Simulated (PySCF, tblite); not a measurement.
**C₅H₁₃GeNSe: geometry, infrared bands and NMR shifts**

Aim: predict the infrared bands and NMR shifts of C₅H₁₃GeNSe (`[NH2][Ge@@H]1[CH2]CCC[C@H]1[SeH]`).

The runs use tblite 0.8.0 and PySCF 2.14.0, with density-fitted response routines of our own; the level of theory stands in each step. All values are computed, except where a source is named. Atoms count from 0, in the outputs and in this text.

## 1. The starting structure

21 atoms, charge 0, multiplicity 1; geometry from: force field or distance geometry start.

Bonds of the start (Å): N0–Ge1 1.87, Ge1–C2 1.93, C2–C3 1.54, C3–C4 1.56, C4–C5 1.54, C5–C6 1.54, C6–Se7 1.95, C6–Ge1 1.94, N0–H8 1.05, N0–H9 1.05, Ge1–H10 1.54, C2–H11 1.11, C2–H12 1.12, C3–H13 1.11, C3–H14 1.12, C4–H15 1.12, C4–H16 1.11, C5–H17 1.11, C5–H18 1.11, C6–H19 1.12, Se7–H20 1.53.

## 2. Optimising the geometry with GFN2-xTB

What the job is given:

```
{"job": {"kind": "relax", "xc": "GFN2-xTB", "basis": "xTB"}, "charge": 0, "multiplicity": 1}
N      2.119400     1.676600     1.079000
Ge     1.000000     0.839400    -0.169800
C     -0.819200     1.439100     0.041100
C     -1.779800     0.465300    -0.655800
C     -1.655300    -0.976100    -0.085100
C     -0.339600    -1.660800    -0.498800
C      0.883300    -1.063100     0.217200
Se     2.519800    -1.946800    -0.366900
H      1.707500     1.488600     2.023800
H      2.016200     2.704900     0.915800
H      1.501200     1.071500    -1.609100
H     -0.934400     2.446200    -0.417300
H     -1.076400     1.514200     1.129400
H     -1.589800     0.457000    -1.746500
H     -2.823800     0.819400    -0.484700
H     -1.764200    -0.967300     1.026700
H     -2.493200    -1.572900    -0.498600
H     -0.199200    -1.598200    -1.597900
H     -0.405800    -2.734900    -0.228100
H      0.781200    -1.205300     1.323900
H      3.343100    -1.179700     0.673700
```

On the command line:

```bash
OMP_NUM_THREADS=1 python probes_run.py task.json out
```

One launch serves the whole session: the jobs run in the order shown.

What it wrote:

```text
step      E/eV     max force
  0    -689.25146    1.303
  1    -689.41159    0.874
  2    -689.48459    0.465
  3    -689.50283    0.339
  4    -689.52005    0.365
  5    -689.53233    0.327
  6    -689.54957    0.452
  7    -689.56542    0.393
  8    -689.57949    0.260
  9    -689.58834    0.204
 10    -689.59425    0.165
 11    -689.59889    0.177
 12    -689.60404    0.178
 13    -689.61014    0.220
 14    -689.61625    0.186
 15    -689.62131    0.148
 16    -689.62536    0.110
 17    -689.62852    0.123
 18    -689.63089    0.107
 19    -689.63254    0.083
 20    -689.63361    0.069
 21    -689.63445    0.071
 22    -689.63534    0.073
 23    -689.63631    0.089
 24    -689.63728    0.076
 25    -689.63812    0.070
 26    -689.63878    0.073
 27    -689.63935    0.077
 28    -689.63991    0.068
 29    -689.64051    0.066
 30    -689.64111    0.072
 31    -689.64164    0.052
 32    -689.64205    0.039
 33    -689.64237    0.046
 34    -689.64268    0.052
 35    -689.64299    0.054
 36    -689.64332    0.057
 37    -689.64368    0.044
 38    -689.64410    0.051
 39    -689.64457    0.054
 40    -689.64497    0.051
 41    -689.64522    0.032
 42    -689.64537    0.032
 43    -689.64552    0.029
 44    -689.64571    0.041
 45    -689.64590    0.032
 46    -689.64605    0.025
 47    -689.64617    0.024
 48    -689.64629    0.042
 49    -689.64641    0.045
 50    -689.64653    0.029
 51    -689.64664    0.019
 52    -689.64673    0.029
 53    -689.64682    0.036
 54    -689.64690    0.028
 55    -689.64696    0.016
 56    -689.64702    0.018
 57    -689.64707    0.022
 58    -689.64712    0.020
 59    -689.64717    0.015
 60    -689.64721    0.017
 61    -689.64726    0.016
 62    -689.64731    0.017
 63    -689.64736    0.016
 64    -689.64741    0.018
 65    -689.64746    0.015
 66    -689.64751    0.013
 67    -689.64754    0.012
 68    -689.64756    0.012
 69    -689.64759    0.014
 70    -689.64763    0.014
 71    -689.64766    0.010
 72    -689.64768    0.010
```

The steps of the relaxation: (not every step is listed)

```
step  energy from step 0 (eV)  largest force (eV/Å)
   0                   0.0000                1.3025
   1                  -0.1601                0.8743
   2                  -0.2331                0.4646
   3                  -0.2514                0.3392
   4                  -0.2686                0.3650
   5                  -0.2809                0.3266
   6                  -0.2981                0.4523
   7                  -0.3140                0.3925
   8                  -0.3280                0.2599
  13                  -0.3587                0.2204
  18                  -0.3794                0.1074
  23                  -0.3849                0.0888
  28                  -0.3885                0.0677
  33                  -0.3909                0.0462
  38                  -0.3926                0.0509
  43                  -0.3941                0.0293
  48                  -0.3948                0.0425
  53                  -0.3954                0.0357
  58                  -0.3957                0.0205
  63                  -0.3959                0.0161
  67                  -0.3961                0.0122
  68                  -0.3961                0.0117
  69                  -0.3961                0.0139
  70                  -0.3962                0.0141
  71                  -0.3962                0.0102
  72                  -0.3962                0.0095
```

Distances of close pairs at the start and the end, largest changes first:

```
   bond  before (Å)  after (Å)  change (Å)
Se7–H20       1.533      1.442      -0.091
 Ge1–C2       1.927      1.996      +0.069
 N0–Ge1       1.874      1.824      -0.050
 Ge1–C6       1.945      1.988      +0.043
 C6–Se7       1.949      1.990      +0.041
  N0–H8       1.048      1.011      -0.037
  N0–H9       1.046      1.010      -0.037
Ge1–H10       1.542      1.509      -0.033
```

The final coordinates are the input of the step that follows.

## 3. Harmonic vibrations with GFN2-xTB

What the job is given:

```
{"job": {"kind": "ir", "xc": "GFN2-xTB", "basis": "xTB"}, "charge": 0, "multiplicity": 1}
N      2.136042     1.611028     1.105587
Ge     0.960863     0.910891    -0.101307
C     -0.955006     1.462530    -0.000198
C     -1.836202     0.420073    -0.681579
C     -1.666413    -0.983048    -0.100152
C     -0.340729    -1.647237    -0.474507
C      0.836316    -1.037786     0.270794
Se     2.498092    -2.009053    -0.234328
H      1.860937     1.552509     2.076677
H      2.458631     2.551319     0.928730
H      1.601914     1.179411    -1.440353
H     -1.117485     2.440584    -0.454462
H     -1.238510     1.546665     1.051952
H     -1.605905     0.389098    -1.749242
H     -2.883610     0.720228    -0.580098
H     -1.754453    -0.938478     0.989092
H     -2.479636    -1.611766    -0.471594
H     -0.179755    -1.549610    -1.552908
H     -0.399396    -2.718482    -0.249157
H      0.715748    -1.214598     1.344590
H      3.379635    -1.057337     0.394545
```

What it wrote:

```text
mode    cm-1     km/mol
  1      55.2      0.15
  2      95.5      0.52
  3     115.8      1.12
  4     136.2      0.46
  5     155.1      3.30
  6     171.5     16.33
  7     188.8     32.76
  8     198.6      7.18
  9     278.4      2.78
 10     292.8      1.16
 11     350.5      3.03
 12     450.0      9.80
 13     504.3     40.44
 14     524.0     83.33
 15     560.8    162.44
 16     614.5     35.79
 17     617.0    101.08
 18     664.2      0.54
 19     669.4     84.69
 20     696.5     24.78
 21     756.2     89.93
 22     801.7    101.46
 23     857.4      0.61
 24     893.7      7.37
 25     927.0      8.18
 26     986.5     10.24
 27    1014.7      9.40
 28    1062.2      0.32
 29    1100.3      7.85
 30    1113.4      4.27
 31    1129.8      6.14
 32    1170.5      9.58
 33    1205.9      9.84
 34    1239.5      0.77
 35    1267.0      0.50
 36    1280.1      1.86
 37    1338.0      0.98
 38    1349.0      2.73
 39    1355.6      1.76
 40    1456.4      0.38
 41    1485.1      1.84
 42    1486.6      0.95
 43    1492.6     37.72
 44    1498.2      0.94
 45    1948.7    335.82
 46    2064.8    340.45
 47    2891.2     24.74
 48    2920.4     45.09
 49    2937.9     25.34
 50    2943.2     32.60
 51    2945.6     33.80
 52    2955.0     39.36
 53    2966.2     73.43
 54    2971.7     84.33
 55    2973.8     61.87
 56    3418.9      3.09
 57    3449.3      0.99
```

The strongest bands and the atoms that carry them (share of the mass-weighted mode):

```
cm⁻¹  km/mol                                   atoms
 561   162.4                       C2 44 %, Ge1 14 %
 617   101.1    H10 45 %, H8 15 %, N0 14 %, Ge1 10 %
 669    84.7     C6 27 %, N0 18 %, H9 14 %, H20 11 %
 756    89.9   H11 27 %, C2 24 %, H12 18 %, H10 13 %
 802   101.5     H8 37 %, H9 26 %, H10 22 %, N0 12 %
1949   335.8                                H10 99 %
2065   340.4                                H20 99 %
2972    84.3  H16 39 %, H11 21 %, H15 19 %, H13 14 %
```

## 4. Shielding tensors: PBE0/pcSseg-1

Same as in step 3 but for these lines:

```diff
@@ -1,2 +1,2 @@
-{"job": {"kind": "ir", "xc": "GFN2-xTB", "basis": "xTB"}, "charge": 0, "multiplicity": 1}
+{"job": {"kind": "nmr", "xc": "PBE0", "basis": "pcSseg-1"}, "charge": 0, "multiplicity": 1}
 N      2.136042     1.611028     1.105587
```

With the program's defaults for keys left out, this is: GIAO PBE0/pcSseg-1 NMR shielding, non-relativistic, gas phase.

What it wrote:

```text
coarse grid: 77904 points
cycle   1  E = -4730.2122332457  dE = -9.135e-01  |g| = 1.174e+00  |ddm| = 4.293e+00
cycle   2  E = -4730.1583153465  dE =  5.392e-02  |g| = 1.140e+00  |ddm| = 1.236e+00
cycle   3  E = -4730.3198107955  dE = -1.615e-01  |g| = 1.960e-01  |ddm| = 8.501e-01
cycle   4  E = -4730.3265067517  dE = -6.696e-03  |g| = 5.574e-02  |ddm| = 1.905e-01
cycle   5  E = -4730.3271207678  dE = -6.140e-04  |g| = 1.584e-02  |ddm| = 6.111e-02
cycle   6  E = -4730.3271688979  dE = -4.813e-05  |g| = 2.467e-03  |ddm| = 1.539e-02
cycle   7  E = -4730.3271698795  dE = -9.815e-07  |g| = 1.205e-03  |ddm| = 3.332e-03
final grid: 162984 points
cycle   8  E = -4730.3272164642  dE =  3.444e-07  |g| = 1.823e-03  |ddm| = 3.899e-03
cycle   9  E = -4730.3272151354  dE =  1.329e-06  |g| = 2.928e-03  |ddm| = 4.377e-03
cycle  10  E = -4730.3272172713  dE = -2.136e-06  |g| = 1.823e-04  |ddm| = 2.761e-03
cycle  11  E = -4730.3272172776  dE = -6.334e-09  |g| = 1.731e-05  |ddm| = 1.679e-04
cycle  12  E = -4730.3272172777  dE = -6.276e-11  |g| = 5.414e-06  |ddm| = 2.912e-05
converged SCF energy = -4730.3272172777

GIAO shielding tensors (ppm)
atom      isotropic    diamagn.    paramagn.     s11        s22        s33       span
  0 N      261.609     317.912     -56.302    227.643    264.587    292.597     64.954
  1 Ge    1329.881    2755.503   -1425.622   1234.417   1342.102   1413.124    178.707
  2 C      161.392     251.491     -90.099    150.580    158.647    174.950     24.370
  3 C      156.393     246.693     -90.300    147.584    152.587    169.008     21.424
  4 C      152.198     246.790     -94.592    146.280    154.357    155.956      9.676
  5 C      149.356     247.217     -97.861    138.485    142.189    167.395     28.910
  6 C      155.291     248.584     -93.293    127.320    164.590    173.963     46.642
  7 Se    1817.791    2997.784   -1179.993   1381.629   1688.026   2383.717   1002.088
  8 H       32.197      32.211      -0.014     23.969     28.274     44.349     20.380
  9 H       31.710      30.133       1.577     23.325     26.480     45.325     22.000
 10 H       27.167      29.759      -2.592     21.803     22.151     37.547     15.744
 11 H       30.364      30.590      -0.226     24.980     28.307     37.806     12.826
 12 H       30.884      31.890      -1.006     26.737     29.400     36.515      9.777
 13 H       30.278      30.744      -0.466     27.314     28.046     35.475      8.161
 14 H       29.538      29.152       0.387     23.271     27.786     37.558     14.287
 15 H       30.570      31.265      -0.694     27.384     28.787     35.539      8.155
 16 H       29.757      29.481       0.276     23.861     28.118     37.293     13.432
 17 H       30.113      30.997      -0.884     26.284     29.876     34.178      7.894
 18 H       29.392      30.111      -0.720     22.438     30.013     35.724     13.286
 19 H       28.973      32.266      -3.294     23.366     29.784     33.768     10.401
 20 H       28.811      29.767      -0.956     17.734     27.785     40.914     23.180
```

Run time: 69 s. Hardware: 1 thread of Arm Neoverse V2, shared host; peak memory 1.1 GiB.

Shifts follow as δ = σ(reference) − σ, with reference shieldings (ppm) from runs at the same level and on the same kind of geometry: ¹H TMS 31.72, ¹³C TMS 186.9, ¹⁵N NH3 267.7, ⁷⁷Se Me2Se 1758, ⁷³Ge GeMe4 1331. The references are single molecules in the gas phase, so shifts against H2O, NH3, PH3, H3PO4 or CFCl3 are not on the usual liquid scales and can be off by tens of ppm. Atoms listed in one row are averaged.

```
 atoms                                                     environment  σ (ppm)  δ (ppm)
    C5                                               sp3 CH2 in a ring    149.4     37.6
    C4                                               sp3 CH2 in a ring    152.2     34.7
    C6                                      sp3 CH bonded to Ge and Se    155.3     31.6
    C3                                               sp3 CH2 in a ring    156.4     30.5
    C2                                            sp3 CH2 bonded to Ge    161.4     25.5
   H10  hydrogen on a germanium bonded to 2 C, N, in a 6-membered ring    27.17     4.55
   H20                              hydrogen on a selenium bonded to C    28.81     2.91
   H19                       hydrogen on an sp3 CH bonded to Ge and Se    28.97     2.74
   H18                                hydrogen on an sp3 CH2 in a ring    29.39     2.33
   H14                                hydrogen on an sp3 CH2 in a ring    29.54     2.18
   H16                                hydrogen on an sp3 CH2 in a ring    29.76     1.96
   H17                                hydrogen on an sp3 CH2 in a ring    30.11     1.60
   H13                                hydrogen on an sp3 CH2 in a ring    30.28     1.44
   H11                             hydrogen on an sp3 CH2 bonded to Ge    30.36     1.35
   H15                                hydrogen on an sp3 CH2 in a ring    30.57     1.15
   H12                             hydrogen on an sp3 CH2 bonded to Ge    30.88     0.83
H8, H9                             hydrogen on a nitrogen bonded to Ge    31.95    -0.24
    N0                                      nitrogen bonded to Ge, 2 H    261.6      6.1
   Ge1             germanium bonded to 2 C, N, H, in a 6-membered ring     1330        1
   Se7                                         selenium bonded to C, H     1818      -59
```

Charges from the same density, by scheme (e):

```
atoms  Mulliken    IAO  Hirshfeld  ESP fit
   N0     -0.67  -0.80      -0.33    -1.00
  Ge1      0.84   0.87       0.40     0.82
   C2     -0.48  -0.52      -0.16    -0.54
   C3     -0.22  -0.25      -0.07     0.27
   C4     -0.21  -0.25      -0.07    -0.41
   C5     -0.16  -0.25      -0.08     0.13
   C6     -0.60  -0.45      -0.12    -0.76
  Se7     -0.12  -0.03      -0.04    -0.21
```

Mayer bond orders: N0–Ge1 0.94, Ge1–C2 0.91, C2–C3 1.02, C3–C4 1.04, C4–C5 1.04, C5–C6 0.96, C6–Se7 1.01, C6–Ge1 0.82.

Ring of atoms Ge1, C2, C3, C4, C5, C6: NICS(0) -1.8, NICS(1) -1.9, NICS(1)zz 5.5 ppm (means of both faces).

## 5. Outcome

| quantity | value |
| --- | --- |
| strongest single infrared mode (GFN2-xTB) | 2065 cm⁻¹, 340 km/mol |
| zero-point energy (GFN2-xTB) | 104.3 kcal/mol |
| ¹³C shifts against TMS (PBE0/pcSseg-1) | 37.6, 34.7, 31.6, 30.5, 25.5 ppm |
| ¹H shifts against TMS (PBE0/pcSseg-1, means over atoms taken as alike) | 4.55, 2.91, 2.74, 2.33, 2.18, 1.96, 1.60, 1.44, 1.35, 1.15, 0.83, -0.24 ppm |
| ¹⁵N shifts against NH3 (PBE0/pcSseg-1) | 6.1 ppm |
| ⁷³Ge shifts against GeMe4 (PBE0/pcSseg-1) | 1 ppm |
| ⁷⁷Se shifts against Me2Se (PBE0/pcSseg-1) | -59 ppm |

**Reading.** Over 72 steps the energy fell by 0.396 eV; of the close pairs, Se7–H20 changed most, 1.533 to 1.442 Å. All 57 modes are real, so the xTB geometry is a minimum. The strongest single mode, at 2065 cm⁻¹, moves mainly H20. Unscaled tight-binding wavenumbers are off by several per cent, some by more. Its intensities can rank the bands wrongly. At PBE0/pcSseg-1: Shielding is most anisotropic at Se7 (span 1002 ppm, paramagnetic term -1180 ppm). Spin-orbit coupling is left out, which matters for shieldings and couplings at and beside the heavy atoms.
